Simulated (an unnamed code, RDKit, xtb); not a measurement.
# C3H11B2NS: ranking a sample of isomers, part 2 of 2

A sample of isomers of C3H11B2NS is drawn. Aim: find which of them has the lowest free energy at 298.15 K, then its properties. The sample is small against all isomers, and the most stable one of this formula need not be in it.

xtb, the unnamed code and PySCF; isolated molecules. Earlier steps stand in the parts before.

**10. c068d at MP2/def2-TZVPP**

input.yaml

```yaml
basis:
  gaussian:
    orbitals: def2-TZVPP
crystal:
  periodic: [false, false, false]
  atoms:
    - {symbol: C, position_ang: [2.191384, 1.079971, 0.556118]}
    - {symbol: C, position_ang: [-2.503842, 1.799127, 0.755509]}
    - {symbol: C, position_ang: [-1.540290, -1.058315, -2.386134]}
    - {symbol: B, position_ang: [0.648899, 1.348794, 0.661253]}
    - {symbol: B, position_ang: [-1.717881, 0.853335, -0.225896]}
    - {symbol: N, position_ang: [-0.285339, 0.710328, -0.200082]}
    - {symbol: S, position_ang: [-2.727149, -0.070267, -1.417504]}
    - {symbol: H, position_ang: [2.488324, 0.363444, -0.227410]}
    - {symbol: H, position_ang: [2.578920, 0.713921, 1.523424]}
    - {symbol: H, position_ang: [2.728048, 2.028635, 0.376987]}
    - {symbol: H, position_ang: [0.218313, 2.117644, 1.492634]}
    - {symbol: H, position_ang: [0.121382, 0.071753, -0.881720]}
    - {symbol: H, position_ang: [-2.318301, 1.509515, 1.803549]}
    - {symbol: H, position_ang: [-2.150987, 2.839592, 0.659253]}
    - {symbol: H, position_ang: [-3.590786, 1.789488, 0.586472]}
    - {symbol: H, position_ang: [-0.988382, -1.763772, -1.746715]}
    - {symbol: H, position_ang: [-0.834901, -0.415609, -2.934326]}
    - {symbol: H, position_ang: [-2.119524, -1.637031, -3.117956]}
correlation:
  method: mp2
  frozen_orbitals: {"N": 1, S: 5, H: 0, B: 1, C: 1}
```

Command:

```console
$ dft run input.yaml --threads 4 --pin off --max-ram 7830MiB --events-out events.jsonl --progress --plain --runs-dir runs
```

Log:

```text
Warning: RAYON_NUM_THREADS=4 ignored (pool sized by the plan → 4); use --threads N
Functional definition: HF
  name "HF"
  exchange = exact_x
  correlation = 0
2217 factors; integrals over basis functions are off by at most 1.4e-3 eV
mean field evaluation 1: about -16907.8617 eV, gradient 4.8e1 eV
mean field evaluation 2: about -16908.1374 eV, gradient 4.8e1 eV
mean field evaluation 4: about -16913.9764 eV, gradient 5.3e0 eV
mean field evaluation 8: about -16914.0767 eV, gradient 3.0e-1 eV
mean field evaluation 16: about -16914.0771 eV, gradient 1.2e-6 eV
mean field -16914.07712970 eV, -621.5808697431 hartree, gradient 1.2e-6 eV, S^2 0.000000; 0 other end points of the search recorded, 0 dependent functions left out
11 core orbitals not correlated: weight in the atoms' cores, before any rotation towards them, 1.000 or more for the frozen orbitals, at most 0.000 for the correlated occupied ones
reference -16914.07712970 eV, -621.5808697431 hartree; 20, 20 occupied and 351, 351 virtual orbitals, 2217 factors
second order -30.37854932 eV of doubles, -0.00000000 eV of singles
Total energy: -16944.45567902 eV, -622.6972608393 hartree
```

Run time: 12 s. Hardware: 4 threads of Arm Neoverse V1, shared host; peak memory 1.4 GiB.

**11. c233c at CCSD(T)/def2-SVP**

input.yaml

```yaml
crystal:
  periodic: [false, false, false]
  atoms:
    - {symbol: C, position_ang: [0.140355, -1.924937, -2.888591]}
    - {symbol: C, position_ang: [0.113806, 0.723109, 0.088607]}
    - {symbol: C, position_ang: [-2.741287, 0.697429, 1.576958]}
    - {symbol: B, position_ang: [-0.393190, -0.156216, -1.132146]}
    - {symbol: B, position_ang: [-0.055901, -0.270526, 1.279308]}
    - {symbol: "N", position_ang: [0.467961, -1.032622, -1.797641]}
    - {symbol: S, position_ang: [-1.551322, -0.530310, 2.217096]}
    - {symbol: H, position_ang: [0.732822, -1.703927, -3.793847]}
    - {symbol: H, position_ang: [0.317505, -2.981587, -2.621732]}
    - {symbol: H, position_ang: [-0.922845, -1.812323, -3.141210]}
    - {symbol: H, position_ang: [1.440678, -1.083097, -1.503147]}
    - {symbol: H, position_ang: [-1.552562, -0.134911, -1.492508]}
    - {symbol: H, position_ang: [1.173333, 0.999683, -0.042308]}
    - {symbol: H, position_ang: [-0.504509, 1.629578, 0.180777]}
    - {symbol: H, position_ang: [0.825778, -1.032091, 1.609829]}
    - {symbol: H, position_ang: [-3.701045, 0.515838, 2.078941]}
    - {symbol: H, position_ang: [-2.872402, 0.583450, 0.492303]}
    - {symbol: H, position_ang: [-2.405614, 1.718916, 1.805558]}
basis:
  gaussian:
    orbitals: def2-SVP
correlation:
  method: ccsd_t
  frozen_orbitals: {"N": 1, S: 5, H: 0, B: 1, C: 1}
```

Command:

```console
$ dft run input.yaml --threads 4 --pin off --max-ram 7830MiB --events-out events.jsonl --progress --plain --runs-dir runs
```

Log (excerpt; [...] marks lines left out):

```text
Warning: RAYON_NUM_THREADS=4 ignored (pool sized by the plan → 4); use --threads N
[... 2 set-up lines as earlier in the session ...]
[...]
1599 factors; integrals over basis functions are off by at most 1.5e-3 eV
[...]
mean field -16902.10772574 eV, -621.1410022609 hartree, gradient 5.3e-6 eV, S^2 0.000000; 0 other end points of the search recorded, 0 dependent functions left out
11 core orbitals not correlated: weight in the atoms' cores, before any rotation towards them, 1.000 or more for the frozen orbitals, at most 0.000 for the correlated occupied ones
reference -16902.10772574 eV, -621.1410022609 hartree; 20, 20 occupied and 126, 126 virtual orbitals, 1599 factors
second order -24.59774474 eV of doubles, -0.00000000 eV of singles
cycle   1  -26.08739239 eV  change    -1.5e0 eV  update   1.2e-1
[...]
cycle   9  -26.93382291 eV  change   -1.4e-5 eV  update   3.6e-5
perturbative correction -0.86608642 eV, -0.0318280890 hartree
Total energy: -16929.90763507 eV, -622.1626300854 hartree
```

Wall time 49 s (4 threads of Arm Neoverse V1, shared host); peak memory 1.6 GiB.

**12. Putting it together**

Energies in kcal/mol from c068d; G adds the thermal terms to the CCSD(T)/def2-SVP + MP2/def2-TZVPP - MP2/def2-SVP energy. The columns left of the relaxed level are at the tight-binding geometries.

```
 label     SMILES     spin  r2SCAN-D4/def2-SVP  r2SCAN-D4/def2-SVP, relaxed  HF/def2-SVP  MP2/def2-SVP  CCSD(T)/def2-SVP + MP2/def2-TZVPP - MP2/def2-SVP     G  share at equilibrium     T1
 c068d  CBNB(C)SC  singlet                 0.0                          0.0          0.0           0.0                                               0.0   0.0               100.0 %  0.012
 c233c    CNBCBSC  singlet                34.1                         33.6         36.2          33.3                                              33.0  33.4               < 0.1 %  0.014
c068dt  CBNB(C)SC  triplet               115.5                         91.5         94.8         103.0                                             100.8  96.7               < 0.1 %  0.019
```

Lowest found: c068d, `CBNB(C)SC`, a singlet. Some bond lengths: C1–B4 1.569 Å, C2–B5 1.573 Å, B4–N6 1.422 Å, B5–N6 1.440 Å, C3–S7 1.823 Å, B5–S7 1.814 Å, C1–H8 1.102 Å, C1–H9 1.104 Å, C1–H10 1.105 Å, B4–H11 1.211 Å, N6–H12 1.019 Å, C2–H13 1.103 Å, C2–H14 1.103 Å, C2–H15 1.100 Å, C3–H16 1.101 Å, C3–H17 1.101 Å. Some angles: C1–B4–N6 121.9°, C2–B5–N6 123.1°, C2–B5–S7 116.0°, N6–B5–S7 121.0°, B4–N6–B5 128.3°, C3–S7–B5 105.2°, C1–B4–H11 120.3°, N6–B4–H11 117.8°, B4–C1–H8 115.1°, B4–C1–H9 110.1°.

```xyz
18

C     2.1914    1.0800    0.5561
C    -2.5038    1.7991    0.7555
C    -1.5403   -1.0583   -2.3861
B     0.6489    1.3488    0.6613
B    -1.7179    0.8533   -0.2259
N    -0.2853    0.7103   -0.2001
S    -2.7271   -0.0703   -1.4175
H     2.4883    0.3634   -0.2274
H     2.5789    0.7139    1.5234
H     2.7280    2.0286    0.3770
H     0.2183    2.1176    1.4926
H     0.1214    0.0718   -0.8817
H    -2.3183    1.5095    1.8035
H    -2.1510    2.8396    0.6593
H    -3.5908    1.7895    0.5865
H    -0.9884   -1.7638   -1.7467
H    -0.8349   -0.4156   -2.9343
H    -2.1195   -1.6370   -3.1180
```

**13. Results**

This closing draws on all 2 parts.

| quantity | value |
| --- | --- |
| lowest structure found | CBNB(C)SC, singlet |
| next finalist | CNBCBSC, singlet, 33.4 kcal/mol higher in G |
| share at equilibrium, among the finalists | 100.0 % |
| funnel | 16 starts, 13 minima at GFN2-xTB, 6 screening runs, 3 relaxed, 3 ranked |

`CBNB(C)SC` comes out lowest. Among the finalists first place is clear (33.4 kcal/mol); structures outside the list aren't covered. r2SCAN-D4/def2-SVP, r2SCAN-D4/def2-SVP, relaxed, HF/def2-SVP and MP2/def2-SVP already put its bonding pattern lowest among the structures in one piece. 4 minima inside the window were never screened. The search is not exhaustive (a finite list of starts, one conformer a finalist), so a lower isomer can't be ruled out. Only 4 drawn patterns were tried, so whole families of isomers are missing, and the result ranks this sample alone.
